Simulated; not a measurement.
# CoH (CoH (100), 2 layers): how the settings move a single-point run

Aim: see which settings change the result for CoH (CoH (100), 2 layers), by how much, and at what cost.

Computed with an electronic-structure code (reference: DFT, PBE, all-electron PAW with datasets made for the crystal, scalar-relativistic, unless a step's input says otherwise).

### Step 1. The structure to begin with

It takes space group P4/nmm (No. 129, tetragonal). The conventional cell has a = 2.618 Å, b = 2.618 Å, c = 17.851 Å, α = 90.00°, β = 90.00°, γ = 90.00°. Co (site symmetry 4mm) is surrounded by 5 H at 1.90 to 2.01 Å. H (site symmetry 4mm) has 5 Co at 1.90 to 2.01 Å in its first shell of neighbours.

Structure file:

```cif
data_structure
_symmetry_space_group_name_H-M 'P 1'
_symmetry_Int_Tables_number 1
_cell_length_a 2.6176
_cell_length_b 2.6176
_cell_length_c 17.8509
_cell_angle_alpha 90.000
_cell_angle_beta 90.000
_cell_angle_gamma 90.000
_cell_volume 122.31
loop_
_atom_site_label
_atom_site_type_symbol
_atom_site_fract_x
_atom_site_fract_y
_atom_site_fract_z
_atom_site_occupancy
Co1 Co 0.00000 0.00000 0.45534 1
H1 H 0.50000 0.50000 0.43181 1
Co2 Co 0.50000 0.50000 0.54466 1
H2 H 0.00000 0.00000 0.56818 1
```

### Step 2. Baseline

Contents of input.yaml:

```yaml
crystal:
  lattice:
    - [2.6176175773, 0.0, 0.0]
    - [0.0, 2.6176175773, 0.0]
    - [0.0, 0.0, 17.8509]
  atoms:
    - { symbol: Co, position: [0.0, 0.0, 0.455341086], spin: 1.7 }
    - { symbol: H, position: [0.5, 0.5, 0.4318131557] }
    - { symbol: Co, position: [0.5, 0.5, 0.5446615475], spin: 1.7 }
    - { symbol: H, position: [0.0, 0.0, 0.5681842108] }
magnetization:
  spin_polarized: true
kpoints:
  mp_grid: { grid: [14, 14, 1] }
scf:
  occupations: { method: fermi_dirac, width: 0.05 }
hamiltonian:
  xc: pbe
  pseudopotentials: { kind: all_electron, datasets: crystal }
output:
  forces: true
  stress: true
  eigenvalues: true
efield:
  axis: 3
  amplitude: 0
  dipole_correction: true
```

On the command line:

```console
dft run input.yaml --threads 2 --pin off --max-ram 6144MiB --backend cpu --events-out ev --progress --plain --runs-dir out
```

### Step 3. Variant: n_extra_bands 32

Changes to input.yaml since step 2:

```diff
@@ -16,2 +16,3 @@
   occupations: { method: fermi_dirac, width: 0.05 }
+  n_extra_bands: 32
 hamiltonian:
```

What does the calculation give? Wanted: for each run, ending; energy change; abs. moment; force.

**Answer**, as computed:

| run | ending | energy change | abs. moment (μB) | force (eV/Å) | cycles | time |
| --- | --- | --- | --- | --- | --- | --- |
| reference | converged | 0 | 3.36 | 0.01 | 10 | 16 s |
| 1: n_extra_bands 32 | converged | 0.0 meV/atom | 3.36 | 0.01 | 10 | 33 s |

Residual by cycle in the longest SCF loop of each run; runs are numbered as in the table. The quantity is the density residual dr2, in eV.

| cycle | reference | run 1 |
| --- | --- | --- |
| 1 | 0.0219 | 0.0219 |
| 2 | 0.107 | 0.107 |
| 3 | 0.0571 | 0.0569 |
| 4 | 0.00433 | 0.00446 |
| 5 | 1.2e-4 | 1.6e-4 |
| 6 | 1.7e-5 | 2.4e-5 |
| 7 | 2.0e-7 | 3.0e-7 |
| 8 | 6.2e-8 | 1.6e-7 |
| 9 | 1.4e-7 | 9.3e-8 |
| 10 | 3.4e-8 | 8.9e-8 |

What this shows: Energy and cycle count are those of the reference, so the change (band count) left the result and the number of cycles as they were. Cost: 33 s against 16 s.

Hardware used for the timed runs behind this: 2 threads of AMD EPYC 9R45 (Zen 5). The hosts were shared with other jobs. The program was a development build.
